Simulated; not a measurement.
# NaGa2: a trial structure relaxed, part 2 of 3

Where does NaGa2 go from the start given, AlB2 type (P6/mmm, No. 191)?

DFT PBE, scalar-relativistic, plane waves, PAW. Earlier steps stand in the parts before.

## (4) Relaxing cell and atoms

Input file input.yaml:

```yaml
crystal:
  lattice:
    - [4.3583126171, 0.0, 0.0]
    - [-2.1791563085, 3.774409444, 0.0]
    - [0.0, 0.0, 4.1730460696]
  atoms:
    - { symbol: Na, position: [0.0, 0.0, 0.0] }
    - { symbol: Ga, position: [0.3333333333, 0.6666666667, 0.5] }
    - { symbol: Ga, position: [0.6666666667, 0.3333333333, 0.5] }
basis:
  ecutwfc: 420
kpoints:
  mp_grid: { grid: [12, 12, 12] }
hamiltonian:
  xc: pbe
scf:
  occupations: { method: gaussian, width: 0.1 }
output:
  forces: true
  stress: true
  eigenvalues: true
relax:
  adjacent_minimum: "off"
  f_tol: 0.01
  max_steps: 80
  cell: { stress_tol: 0.05 }
```

Started as:

```bash
> dft run input.yaml --threads 1 --pin off --max-ram 2560MiB --backend cpu --events-out ev --progress --plain --runs-dir out
```

The program printed:

```text
Warning: RAYON_NUM_THREADS=1 ignored (pool sized by the plan → 1); use --threads N
[... 9 set-up lines as earlier in the session ...]
Crystal: 3 atoms, lattice volume = 68.647 Å³
Basis set: ecut = 420 eV, 1327 PW (Γ), exchange–correlation on 60×60×60 points (8 copies of the dense FFT grid, shifted against one another)
Bands: 22, of which v1, the nominal top of the filled ones, is band 18 counted from 1 (17 counted from 0)
[... 1 set-up line as earlier in the session ...]
Space group: P6/mmm (ITA 191), of the structure as read, at distance tolerance 4.1e-5 Å
k-points: 133 of 1728
[... 8 set-up lines as earlier in the session ...]
SCF iter   1: F=—  HF=-9052.772790 eV  |F-HF|=—  |Δ(HF+E_count)|=         —  Δρ=1.81e-3  dr2=3.06e-3  ethr=1.77e-3  ⟨swp⟩=5.5  Hψ=12327  notcnv=0
preconditioner: auto → Kerker (q_TF=auto, 2.439 Å⁻¹)  [metal: Δε(μ)=0.020 eV  Ē_g=17.835 eV  σ=0.100 eV  W_gap=0.11  n_scr=20 (ndim 8)  ℏωp=25.7 eV  f_vac=0.000  D(μ)=1.17/eV (n_scr^D=8)]
SCF iter   2: F=—  HF=-9052.771529 eV  |F-HF|=—  |Δ(HF+E_count)|=   1.26e-3  Δρ=1.62e-3  dr2=1.98e-3  ethr=8.75e-6  ⟨swp⟩=2.2  Hψ=5346  notcnv=0
SCF iter   3: F=—  HF=-9052.771597 eV  |F-HF|=—  |Δ(HF+E_count)|=   6.87e-5  Δρ=6.98e-4  dr2=7.41e-4  ethr=5.67e-6  ⟨swp⟩=2.0  Hψ=4212  notcnv=0
SCF iter   4: F=—  HF=-9052.771418 eV  |F-HF|=—  |Δ(HF+E_count)|=   1.79e-4  Δρ=6.69e-4  dr2=1.60e-4  ethr=2.12e-6  ⟨swp⟩=2.9  Hψ=4601  notcnv=0
SCF iter   5: F=—  HF=-9052.771396 eV  |F-HF|=—  |Δ(HF+E_count)|=   2.21e-5  Δρ=2.33e-4  dr2=2.72e-5  ethr=4.56e-7  ⟨swp⟩=2.0  Hψ=4599  notcnv=0
SCF iter   6: F=—  HF=-9052.771385 eV  |F-HF|=—  |Δ(HF+E_count)|=   1.17e-5  Δρ=1.21e-4  dr2=5.52e-6  ethr=7.77e-8  ⟨swp⟩=2.0  Hψ=4938  notcnv=0
SCF iter   7: F=—  HF=-9052.771383 eV  |F-HF|=—  |Δ(HF+E_count)|=   1.49e-6  Δρ=5.71e-5  dr2=1.21e-6  ethr=1.58e-8  ⟨swp⟩=2.0  Hψ=4211  notcnv=0
SCF iter   8: F=—  HF=-9052.771383 eV  |F-HF|=—  |Δ(HF+E_count)|=   3.65e-7  Δρ=1.30e-5  dr2=7.57e-8  ethr=2.86e-10  ⟨swp⟩=4.1  Hψ=13034  notcnv=0
SCF iter   9: F=-9052.771383 eV  HF=-9052.771383 eV  |F-HF|=6.55e-11  |Δ(HF+E_count)|=   5.43e-8  Δρ=1.27e-6  dr2=1.88e-9  ethr=2.16e-10  ⟨swp⟩=4.0  Hψ=9770  notcnv=0
SCF 1 converged in 9 iterations: F = -9052.771383 eV  dr2 = 1.88e-9
relax step   1: F+E_penalty+E_count = -9052.77138265 eV  Δ(F+E_penalty+E_count) = +0.000e0 eV  max|allowed force component| = 9.869e-17 eV/Å  Δτ_max = 0.0000 Å  P = +0.686 GPa  Ω = 68.647 Å³  (9 SCF iters, dr2 threshold 1.00e-7 eV, accepted)
Crystal: 3 atoms, lattice volume = 68.879 Å³
Basis set: ecut = 420 eV, 1375 PW (Γ), exchange–correlation on 60×60×60 points (8 copies of the dense FFT grid, shifted against one another)
[... 2 set-up lines as earlier in the session ...]
iter 1 solved again at ethr=6.82e-7 eV; its pass at ethr=3.10e-3 eV (dr2=2.39e-4 eV) is discarded
SCF iter   1: F=—  HF=-9052.783264 eV  |F-HF|=—  |Δ(HF+E_count)|=         —  Δρ=6.47e-4  dr2=1.82e-4  ethr=6.82e-7  ⟨swp⟩=2.1  Hψ=17528  notcnv=0
preconditioner: auto → Kerker (q_TF=auto, 2.437 Å⁻¹)  [metal: Δε(μ)=0.024 eV  Ē_g=17.803 eV  σ=0.100 eV  W_gap=0.13  n_scr=20 (ndim 8)  ℏωp=25.7 eV  f_vac=0.000  D(μ)=1.23/eV (n_scr^D=8)]
SCF iter   2: F=—  HF=-9052.783253 eV  |F-HF|=—  |Δ(HF+E_count)|=   1.14e-5  Δρ=3.43e-4  dr2=6.43e-5  ethr=5.19e-7  ⟨swp⟩=2.8  Hψ=4411  notcnv=0
SCF iter   3: F=—  HF=-9052.783265 eV  |F-HF|=—  |Δ(HF+E_count)|=   1.21e-5  Δρ=1.56e-4  dr2=1.76e-5  ethr=1.84e-7  ⟨swp⟩=2.0  Hψ=4419  notcnv=0
SCF iter   4: F=—  HF=-9052.783263 eV  |F-HF|=—  |Δ(HF+E_count)|=   2.27e-6  Δρ=5.88e-5  dr2=4.98e-6  ethr=5.04e-8  ⟨swp⟩=2.0  Hψ=4629  notcnv=0
SCF iter   5: F=—  HF=-9052.783263 eV  |F-HF|=—  |Δ(HF+E_count)|=   4.97e-8  Δρ=1.51e-5  dr2=3.01e-7  ethr=1.42e-8  ⟨swp⟩=2.0  Hψ=3383  notcnv=0
SCF iter   6: F=-9052.783263 eV  HF=-9052.783263 eV  |F-HF|=6.11e-9  |Δ(HF+E_count)|=   2.78e-8  Δρ=6.36e-6  dr2=3.02e-8  ethr=8.57e-10  ⟨swp⟩=5.0  Hψ=12415  notcnv=0
SCF 2 converged in 6 iterations: F = -9052.783263 eV  dr2 = 3.02e-8
relax step   2: F+E_penalty+E_count = -9052.78326302 eV  Δ(F+E_penalty+E_count) = -1.188e-2 eV  max|allowed force component| = 1.234e-16 eV/Å  Δτ_max = 0.0000 Å  P = +0.186 GPa  Ω = 68.879 Å³  energy of the carried Pulay correction = -1.899e-5 eV  (6 SCF iters, dr2 threshold 3.00e-7 eV, accepted)
Crystal: 3 atoms, lattice volume = 67.855 Å³
Basis set: ecut = 420 eV, 1315 PW (Γ), exchange–correlation on 60×60×60 points (8 copies of the dense FFT grid, shifted against one another)
iter 1 solved again at ethr=3.66e-6 eV; its pass at ethr=3.10e-3 eV (dr2=1.28e-3 eV) is discarded
SCF iter   1: F=—  HF=-9052.805999 eV  |F-HF|=—  |Δ(HF+E_count)|=         —  Δρ=1.67e-3  dr2=1.34e-3  ethr=3.66e-6  ⟨swp⟩=2.9  Hψ=21687  notcnv=0
preconditioner: auto → Kerker (q_TF=auto, 2.443 Å⁻¹)  [metal: Δε(μ)=0.021 eV  Ē_g=17.785 eV  σ=0.100 eV  W_gap=0.12  n_scr=20 (ndim 8)  ℏωp=25.9 eV  f_vac=0.000  D(μ)=1.24/eV (n_scr^D=8)]
SCF iter   2: F=—  HF=-9052.806052 eV  |F-HF|=—  |Δ(HF+E_count)|=   5.30e-5  Δρ=9.96e-4  dr2=6.58e-4  ethr=3.66e-6  ⟨swp⟩=1.0  Hψ=2926  notcnv=0
SCF iter   3: F=—  HF=-9052.806120 eV  |F-HF|=—  |Δ(HF+E_count)|=   6.82e-5  Δρ=2.11e-4  dr2=5.75e-5  ethr=1.88e-6  ⟨swp⟩=2.7  Hψ=4987  notcnv=0
SCF iter   4: F=—  HF=-9052.806090 eV  |F-HF|=—  |Δ(HF+E_count)|=   2.96e-5  Δρ=1.92e-4  dr2=3.45e-5  ethr=1.64e-7  ⟨swp⟩=2.7  Hψ=5649  notcnv=0
SCF iter   5: F=—  HF=-9052.806085 eV  |F-HF|=—  |Δ(HF+E_count)|=   5.47e-6  Δρ=4.67e-5  dr2=2.75e-6  ethr=9.86e-8  ⟨swp⟩=2.2  Hψ=3647  notcnv=0
SCF iter   6: F=—  HF=-9052.806085 eV  |F-HF|=—  |Δ(HF+E_count)|=   9.74e-9  Δρ=2.05e-5  dr2=3.77e-7  ethr=7.85e-9  ⟨swp⟩=2.0  Hψ=4605  notcnv=0
SCF iter   7: F=-9052.806085 eV  HF=-9052.806085 eV  |F-HF|=1.64e-9  |Δ(HF+E_count)|=   3.60e-8  Δρ=8.64e-6  dr2=3.51e-8  ethr=8.57e-10  ⟨swp⟩=6.7  Hψ=15109  notcnv=0
SCF 3 converged in 7 iterations: F = -9052.806085 eV  dr2 = 3.51e-8
relax step   3: F+E_penalty+E_count = -9052.80608470 eV  Δ(F+E_penalty+E_count) = -2.282e-2 eV  max|allowed force component| = 1.419e-16 eV/Å  Δτ_max = 0.0000 Å  P = -0.560 GPa  Ω = 67.855 Å³  energy of the carried Pulay correction = +1.900e-4 eV  (7 SCF iters, dr2 threshold 3.00e-7 eV, accepted)
Crystal: 3 atoms, lattice volume = 65.441 Å³
Basis set: ecut = 420 eV, 1267 PW (Γ), exchange–correlation on 60×60×60 points (8 copies of the dense FFT grid, shifted against one another)
iter 1 solved again at ethr=2.91e-6 eV; its pass at ethr=3.10e-3 eV (dr2=1.02e-3 eV) is discarded
SCF iter   1: F=—  HF=-9052.819071 eV  |F-HF|=—  |Δ(HF+E_count)|=         —  Δρ=1.42e-3  dr2=1.06e-3  ethr=2.91e-6  ⟨swp⟩=3.2  Hψ=23343  notcnv=0
preconditioner: auto → Kerker (q_TF=auto, 2.458 Å⁻¹)  [metal: Δε(μ)=0.009 eV  Ē_g=17.836 eV  σ=0.100 eV  W_gap=0.05  n_scr=20 (ndim 8)  ℏωp=26.4 eV  f_vac=0.000  D(μ)=0.98/eV (n_scr^D=6)]
SCF iter   2: F=—  HF=-9052.819091 eV  |F-HF|=—  |Δ(HF+E_count)|=   2.06e-5  Δρ=9.03e-4  dr2=5.14e-4  ethr=2.91e-6  ⟨swp⟩=1.0  Hψ=2932  notcnv=0
SCF iter   3: F=—  HF=-9052.819145 eV  |F-HF|=—  |Δ(HF+E_count)|=   5.39e-5  Δρ=2.85e-4  dr2=7.07e-5  ethr=1.47e-6  ⟨swp⟩=2.0  Hψ=4821  notcnv=0
SCF iter   4: F=—  HF=-9052.819098 eV  |F-HF|=—  |Δ(HF+E_count)|=   4.66e-5  Δρ=1.37e-4  dr2=1.46e-5  ethr=2.02e-7  ⟨swp⟩=2.4  Hψ=5775  notcnv=0
SCF iter   5: F=—  HF=-9052.819100 eV  |F-HF|=—  |Δ(HF+E_count)|=   1.59e-6  Δρ=5.13e-5  dr2=2.34e-6  ethr=4.17e-8  ⟨swp⟩=2.4  Hψ=4958  notcnv=0
SCF iter   6: F=—  HF=-9052.819100 eV  |F-HF|=—  |Δ(HF+E_count)|=   7.03e-8  Δρ=2.91e-5  dr2=2.48e-7  ethr=8.57e-10  ⟨swp⟩=6.4  Hψ=19770  notcnv=0
SCF iter   7: F=-9052.819100 eV  HF=-9052.819100 eV  |F-HF|=1.67e-8  |Δ(HF+E_count)|=   1.14e-7  Δρ=6.06e-6  dr2=3.15e-8  ethr=7.08e-10  ⟨swp⟩=5.5  Hψ=13059  notcnv=0
SCF 4 converged in 7 iterations: F = -9052.819100 eV  dr2 = 3.15e-8
relax step   4: F+E_penalty+E_count = -9052.81909987 eV  Δ(F+E_penalty+E_count) = -1.302e-2 eV  max|allowed force component| = 1.480e-16 eV/Å  Δτ_max = 0.0000 Å  P = -0.384 GPa  Ω = 65.441 Å³  energy of the carried Pulay correction = +6.127e-4 eV  (7 SCF iters, dr2 threshold 3.00e-7 eV, accepted)
Crystal: 3 atoms, lattice volume = 62.783 Å³
Basis set: ecut = 420 eV, 1229 PW (Γ), exchange–correlation on 60×60×60 points (8 copies of the dense FFT grid, shifted against one another)
iter 1 solved again at ethr=5.20e-6 eV; its pass at ethr=3.10e-3 eV (dr2=1.82e-3 eV) is discarded
SCF iter   1: F=—  HF=-9052.821467 eV  |F-HF|=—  |Δ(HF+E_count)|=         —  Δρ=1.57e-3  dr2=1.77e-3  ethr=5.20e-6  ⟨swp⟩=3.0  Hψ=23994  notcnv=0
preconditioner: auto → Kerker (q_TF=auto, 2.475 Å⁻¹)  [metal: Δε(μ)=0.025 eV  Ē_g=17.921 eV  σ=0.100 eV  W_gap=0.14  n_scr=20 (ndim 8)  ℏωp=26.9 eV  f_vac=0.000  D(μ)=0.86/eV (n_scr^D=0)]
SCF iter   2: F=—  HF=-9052.821301 eV  |F-HF|=—  |Δ(HF+E_count)|=   1.66e-4  Δρ=1.03e-3  dr2=8.88e-4  ethr=5.07e-6  ⟨swp⟩=1.1  Hψ=3022  notcnv=0
SCF iter   3: F=—  HF=-9052.821241 eV  |F-HF|=—  |Δ(HF+E_count)|=   5.97e-5  Δρ=3.88e-4  dr2=1.24e-4  ethr=2.54e-6  ⟨swp⟩=2.0  Hψ=4794  notcnv=0
SCF iter   4: F=—  HF=-9052.821124 eV  |F-HF|=—  |Δ(HF+E_count)|=   1.17e-4  Δρ=1.77e-4  dr2=1.87e-5  ethr=3.53e-7  ⟨swp⟩=3.2  Hψ=7048  notcnv=0
SCF iter   5: F=—  HF=-9052.821128 eV  |F-HF|=—  |Δ(HF+E_count)|=   3.42e-6  Δρ=6.53e-5  dr2=3.86e-6  ethr=5.34e-8  ⟨swp⟩=2.3  Hψ=5475  notcnv=0
SCF iter   6: F=—  HF=-9052.821127 eV  |F-HF|=—  |Δ(HF+E_count)|=   2.29e-7  Δρ=3.45e-5  dr2=5.13e-7  ethr=1.10e-8  ⟨swp⟩=2.3  Hψ=5286  notcnv=0
SCF iter   7: F=-9052.821127 eV  HF=-9052.821127 eV  |F-HF|=6.96e-8  |Δ(HF+E_count)|=   1.08e-7  Δρ=1.08e-5  dr2=6.86e-8  ethr=8.57e-10  ⟨swp⟩=7.6  Hψ=16258  notcnv=0
SCF 5 converged in 7 iterations: F = -9052.821127 eV  dr2 = 6.86e-8
relax step   5: F+E_penalty+E_count = -9052.82112725 eV  Δ(F+E_penalty+E_count) = -2.027e-3 eV  max|allowed force component| = 6.476e-17 eV/Å  Δτ_max = 0.0000 Å  P = +0.038 GPa  Ω = 62.783 Å³  energy of the carried Pulay correction = +1.087e-3 eV  (7 SCF iters, dr2 threshold 3.00e-7 eV, accepted)
Crystal: 3 atoms, lattice volume = 64.154 Å³
Basis set: ecut = 420 eV, 1255 PW (Γ), exchange–correlation on 60×60×60 points (8 copies of the dense FFT grid, shifted against one another)
iter 1 solved again at ethr=2.28e-6 eV; its pass at ethr=3.10e-3 eV (dr2=7.99e-4 eV) is discarded
SCF iter   1: F=—  HF=-9052.823054 eV  |F-HF|=—  |Δ(HF+E_count)|=         —  Δρ=9.84e-4  dr2=8.24e-4  ethr=2.28e-6  ⟨swp⟩=3.6  Hψ=23026  notcnv=0
preconditioner: auto → Kerker (q_TF=auto, 2.466 Å⁻¹)  [metal: Δε(μ)=0.036 eV  Ē_g=17.897 eV  σ=0.100 eV  W_gap=0.20  n_scr=20 (ndim 8)  ℏωp=26.6 eV  f_vac=0.000  D(μ)=0.88/eV (n_scr^D=0)]
SCF iter   2: F=—  HF=-9052.822971 eV  |F-HF|=—  |Δ(HF+E_count)|=   8.33e-5  Δρ=6.55e-4  dr2=4.40e-4  ethr=2.28e-6  ⟨swp⟩=1.0  Hψ=2926  notcnv=0
SCF iter   3: F=—  HF=-9052.822895 eV  |F-HF|=—  |Δ(HF+E_count)|=   7.62e-5  Δρ=1.91e-4  dr2=2.48e-5  ethr=1.26e-6  ⟨swp⟩=2.7  Hψ=5014  notcnv=0
SCF iter   4: F=—  HF=-9052.822869 eV  |F-HF|=—  |Δ(HF+E_count)|=   2.54e-5  Δρ=1.01e-4  dr2=6.59e-6  ethr=7.09e-8  ⟨swp⟩=3.5  Hψ=6758  notcnv=0
SCF iter   5: F=—  HF=-9052.822870 eV  |F-HF|=—  |Δ(HF+E_count)|=   3.89e-7  Δρ=3.75e-5  dr2=1.75e-6  ethr=1.88e-8  ⟨swp⟩=2.0  Hψ=4448  notcnv=0
SCF iter   6: F=-9052.822870 eV  HF=-9052.822870 eV  |F-HF|=4.06e-9  |Δ(HF+E_count)|=   5.04e-8  Δρ=9.56e-6  dr2=8.93e-8  ethr=8.57e-10  ⟨swp⟩=5.8  Hψ=17024  notcnv=0
SCF 6 converged in 6 iterations: F = -9052.822870 eV  dr2 = 8.93e-8
relax step   6: F+E_penalty+E_count = -9052.82286961 eV  Δ(F+E_penalty+E_count) = -1.742e-3 eV  max|allowed force component| = 1.079e-16 eV/Å  Δτ_max = 0.0000 Å  P = -0.111 GPa  Ω = 64.154 Å³  energy of the carried Pulay correction = +8.357e-4 eV  (6 SCF iters, dr2 threshold 3.00e-7 eV, accepted)
Crystal: 3 atoms, lattice volume = 63.563 Å³
iter 1 solved again at ethr=4.66e-7 eV; its pass at ethr=3.10e-3 eV (dr2=1.63e-4 eV) is discarded
SCF iter   1: F=—  HF=-9052.823739 eV  |F-HF|=—  |Δ(HF+E_count)|=         —  Δρ=3.58e-4  dr2=1.06e-4  ethr=4.66e-7  ⟨swp⟩=3.6  Hψ=21868  notcnv=0
preconditioner: auto → Kerker (q_TF=auto, 2.470 Å⁻¹)  [metal: Δε(μ)=0.069 eV  Ē_g=17.908 eV  σ=0.100 eV  W_gap=0.34  n_scr=20 (ndim 8)  ℏωp=26.8 eV  f_vac=0.000  D(μ)=0.84/eV (n_scr^D=0)]
SCF iter   2: F=—  HF=-9052.823709 eV  |F-HF|=—  |Δ(HF+E_count)|=   2.99e-5  Δρ=2.39e-4  dr2=5.42e-5  ethr=3.02e-7  ⟨swp⟩=1.8  Hψ=3691  notcnv=0
SCF iter   3: F=—  HF=-9052.823702 eV  |F-HF|=—  |Δ(HF+E_count)|=   6.18e-6  Δρ=8.96e-5  dr2=6.70e-6  ethr=1.55e-7  ⟨swp⟩=2.0  Hψ=4759  notcnv=0
SCF iter   4: F=—  HF=-9052.823698 eV  |F-HF|=—  |Δ(HF+E_count)|=   4.63e-6  Δρ=4.18e-5  dr2=9.97e-7  ethr=1.91e-8  ⟨swp⟩=3.0  Hψ=6914  notcnv=0
SCF iter   5: F=—  HF=-9052.823698 eV  |F-HF|=—  |Δ(HF+E_count)|=   1.84e-7  Δρ=1.39e-5  dr2=2.16e-7  ethr=2.85e-9  ⟨swp⟩=2.1  Hψ=5245  notcnv=0
SCF iter   6: F=-9052.823698 eV  HF=-9052.823698 eV  |F-HF|=1.24e-8  |Δ(HF+E_count)|=   7.20e-9  Δρ=6.69e-6  dr2=2.99e-8  ethr=5.21e-10  ⟨swp⟩=7.1  Hψ=16002  notcnv=0
SCF 7 converged in 6 iterations: F = -9052.823698 eV  dr2 = 2.99e-8
relax step   7: F+E_penalty+E_count = -9052.82369799 eV  Δ(F+E_penalty+E_count) = -8.284e-4 eV  max|allowed force component| = 1.437e-16 eV/Å  Δτ_max = 0.0000 Å  P = -0.010 GPa  Ω = 63.563 Å³  energy of the carried Pulay correction = +9.414e-4 eV  (6 SCF iters, dr2 threshold 1.82e-7 eV, accepted)
Basis set: ecut = 420 eV, 1229 PW (Γ), exchange–correlation on 64×64×48 points (8 copies of the dense FFT grid, shifted against one another)
Initial wavefunctions: pseudopotential atomic-orbital guess (no wavefunctions were taken with the density)
iter 1 solved again at ethr=1.27e-7 eV; its pass at ethr=3.10e-3 eV (dr2=4.46e-5 eV) is discarded
SCF iter   1: F=—  HF=-9052.820618 eV  |F-HF|=—  |Δ(HF+E_count)|=         —  Δρ=6.16e-4  dr2=8.06e-6  ethr=1.27e-7  ⟨swp⟩=2.3  Hψ=18836  notcnv=0
preconditioner: auto → Kerker (q_TF=auto, 2.470 Å⁻¹)  [metal: Δε(μ)=0.068 eV  Ē_g=17.912 eV  σ=0.100 eV  W_gap=0.34  n_scr=20 (ndim 8)  ℏωp=26.8 eV  f_vac=0.000  D(μ)=0.84/eV (n_scr^D=0)]
SCF iter   2: F=—  HF=-9052.822279 eV  |F-HF|=—  |Δ(HF+E_count)|=   1.66e-3  Δρ=3.23e-4  dr2=3.95e-6  ethr=2.30e-8  ⟨swp⟩=2.0  Hψ=4709  notcnv=0
SCF iter   3: F=—  HF=-9052.822809 eV  |F-HF|=—  |Δ(HF+E_count)|=   5.30e-4  Δρ=6.78e-5  dr2=1.06e-7  ethr=1.13e-8  ⟨swp⟩=2.0  Hψ=4682  notcnv=0
SCF iter   4: F=—  HF=-9052.822839 eV  |F-HF|=—  |Δ(HF+E_count)|=   2.98e-5  Δρ=1.03e-5  dr2=2.87e-8  ethr=3.04e-10  ⟨swp⟩=2.0  Hψ=5007  notcnv=0
SCF iter   5: F=—  HF=-9052.822839 eV  |F-HF|=—  |Δ(HF+E_count)|=   4.08e-7  Δρ=2.22e-6  dr2=3.95e-9  ethr=8.19e-11  ⟨swp⟩=2.0  Hψ=4681  notcnv=0
SCF iter   6: F=—  HF=-9052.822839 eV  |F-HF|=—  |Δ(HF+E_count)|=   7.33e-9  Δρ=1.56e-6  dr2=1.17e-9  ethr=1.13e-11  ⟨swp⟩=2.6  Hψ=5641  notcnv=0
SCF iter   7: F=—  HF=-9052.822839 eV  |F-HF|=—  |Δ(HF+E_count)|=   8.72e-9  Δρ=4.73e-7  dr2=2.46e-10  ethr=3.35e-12  ⟨swp⟩=2.1  Hψ=3601  notcnv=0
SCF iter   8: F=—  HF=-9052.822839 eV  |F-HF|=—  |Δ(HF+E_count)|=  4.37e-11  Δρ=2.18e-7  dr2=8.87e-11  ethr=1.00e-12  ⟨swp⟩=2.0  Hψ=3324  notcnv=0
SCF iter   9: F=-9052.822839 eV  HF=-9052.822839 eV  |F-HF|=1.82e-12  |Δ(HF+E_count)|=  2.91e-11  Δρ=4.04e-8  dr2=1.77e-12  ethr=1.00e-12  ⟨swp⟩=4.3  Hψ=11803  notcnv=0
SCF 8 converged in 9 iterations: F = -9052.822839 eV  dr2 = 1.77e-12
relax step   8: F+E_penalty+E_count = -9052.82283908 eV  Δ(F+E_penalty+E_count) = +8.589e-4 eV  max|allowed force component| = 2.899e-16 eV/Å  Δτ_max = 0.0000 Å  P = -0.015 GPa  Ω = 63.563 Å³  stress off target by 2.04e-2 GPa  SCF on the basis re-selected at this cell (its energy is not comparable with the rows above)  (9 SCF iters)
basis re-selected at this cell: Δ(F+E_penalty+E_count) = +8.589e-4 eV, ΔP = -0.005 GPa vs the last step (what re-selecting the basis moved, of the pressure what is left beyond the Pulay correction that the steps carried, after the strain that the cell walked since its last selection, with what the two solves' SCF thresholds leave and, on support functions, any second-order correction that the steps lacked; it is no measure of the basis error at this ecutwfc). The dense FFT grid was sized anew with the basis: this SCF ran on 32×32×24 points, the steps before it on 30×30×30, so part of this shift can come from that change (see relax.cell in the input reference). This SCF's stress stands 2.04e-2 GPa from its target on what of the cell is left free (relax.cell.stress_tol is 5.00e-2 GPa) and its largest allowed force component is 2.90e-16 eV/Å (relax.f_tol is 1.00e-2 eV/Å): within both
SCF converged after 9 iterations
Free energy (F): -9052.822839 eV
Harris-Foulkes:  -9052.822839 eV  (|F-HF|=1.82e-12)
Internal energy: -9052.818636 eV  (E = F + TS)
E sigma→0 (E₀):  -9052.820737 eV
Entropy (-TS):   -0.004203 eV (-1.401 meV/atom)
Fermi energy:    6.829643 eV
--- Per-component energies (eV) ---
  E_band       = -332.350821
  E_kinetic    = 350.721127
  E_local      = -5173.971568  (includes V_loc(G=0)·N_el)
  E_nonlocal   = 959.321001
  E_hartree    = 2274.763031
  E_xc         = -177.449921
  E_vxc        = -166.115802  (∫ρ·V_xc dr)
  E_paw        = -4234.649255  (= ΣΔE_a)
  E_vpaw       = -851.831342  (= ΣTr[D̂ρ^β])
  E_aug_tail   = -0.000237  (compensation charges beyond the density's cutoff)
  E_ewald      = -3051.552813
  E_smearing   = -0.004203  (= −TS)
  E_closure    = -0.000000  (closes the sum)
  Σ components = -9052.822839   (vs F -9052.822839, Δ=0.00e0)
--- Forces (eV/Å), atoms counted from 1 ---
  atom   1  Na    -0.00000000     0.00000000     0.00000000
  atom   2  Ga    -0.00000000     0.00000000    -0.00000000
  atom   3  Ga     0.00000000    -0.00000000     0.00000000
  max |Σ_I F_I| component: 1.85e-17 eV/Å
--- Stress (GPa, compression-positive) ---
       -0.013049       0.000000       0.000000
        0.000000      -0.013049       0.000000
        0.000000       0.000000      -0.020376
  P = ⅓ Tr σ = -0.0155 GPa (-0.155 kbar)
--- Band table (eV; the first three rows and the last of 133) ---
  k-point 0: bands = ["-45.4438", "-17.3686", "-17.3659", "-17.3659", "-8.0740", "-7.9560", "-7.9560", "-7.9309", "-7.9309", "-7.8260", "-7.8036", "-7.8036", "-7.8029", "-7.8029", "-2.3345", "6.2346", "6.6778", "6.6778", "9.1650", "9.6127", "9.6127", "11.9627"]
  k-point 1: bands = ["-45.4437", "-17.3709", "-17.3656", "-17.3656", "-8.0714", "-7.9578", "-7.9578", "-7.9307", "-7.9307", "-7.8224", "-7.8048", "-7.8048", "-7.8024", "-7.8024", "-2.2668", "6.3019", "6.7378", "6.7378", "8.3287", "9.6698", "9.6698", "12.0717"]
  k-point 2: bands = ["-45.4435", "-17.3771", "-17.3649", "-17.3649", "-8.0643", "-7.9626", "-7.9626", "-7.9301", "-7.9301", "-7.8125", "-7.8070", "-7.8070", "-7.8020", "-7.8020", "-2.0687", "6.5020", "6.9110", "6.9110", "6.9187", "9.8364", "9.8364", "12.2850"]
  k-point 132: bands = ["-45.4425", "-17.4009", "-17.3652", "-17.3652", "-8.0997", "-8.0134", "-8.0023", "-8.0023", "-7.9028", "-7.9028", "-7.7892", "-7.7531", "-7.7531", "-7.6007", "1.5692", "1.5692", "4.7819", "5.8343", "5.8343", "9.6458", "12.7785", "12.7785"]
--- Relaxed structure (7 steps of the walk, 7 accepted, 1 SCFs on fresh bases) ---
  F+E_penalty+E_count = -9052.82283908 eV   max|allowed force component| = 2.899e-16 eV/Å   (the final SCF, on the basis selected at the relaxed cell)
  cell:  # Å, volume = 63.5627 Å³
    - [4.525356104398874, -2.997403871847494e-11, 5.492664515625693e-29]
    - [-2.262678052173479, 3.9190733475953956, -7.181797522599891e-18]
    - [-1.50485061538557e-33, -7.940307581549116e-18, 3.583983801762313]
  atoms:
    - { symbol: Na, position: [-1.2230248634046456e-34, -3.231646299995833e-34, 7.418412301374843e-68] }
    - { symbol: Ga, position: [0.3333333333333333, 0.6666666666666665, 0.5] }
    - { symbol: Ga, position: [0.6666666666666665, 0.3333333333333332, 0.5] }
```

Wall time 3.4 min (1 thread of Arm Neoverse N1, shared host); peak memory 0.45 GiB.

Step by step:

```
step  E - E(step 1) (eV/cell)  largest force component (eV/Å)  pressure (GPa)  volume (Å³)
   1                   0.0000                          0.0000            0.69        68.65
   2                  -0.0119                          0.0000            0.19        68.88
   3                  -0.0347                          0.0000           -0.56        67.86
   4                  -0.0477                          0.0000           -0.38        65.44
   5                  -0.0497                          0.0000            0.04        62.78
   6                  -0.0515                          0.0000           -0.11        64.15
   7                  -0.0523                          0.0000           -0.01        63.56
   8                  -0.0515                          0.0000           -0.02        63.56
```

Step 1 is the start. Step 8 repeats the geometry before it on a plane-wave basis chosen anew for that cell, so its energy need not be comparable with the rows above.

|  | before | after | change |
| --- | --- | --- | --- |
| a (Å) | 4.358 | 4.525 | +3.8 % |
| b (Å) | 4.358 | 4.525 | +3.8 % |
| c (Å) | 4.173 | 3.584 | -14.1 % |
| volume (Å³/atom) | 22.88 | 21.19 | -7.4 % |
| shortest distance (Å) | 2.516 | 2.613 | +3.8 % |
| space group (0.01 Å) | P6/mmm | P6/mmm | same |

Forces and stress were held to the start's 24 operations: a distortion of lower symmetry was not tested.

(Continued in part 3 of 3.)
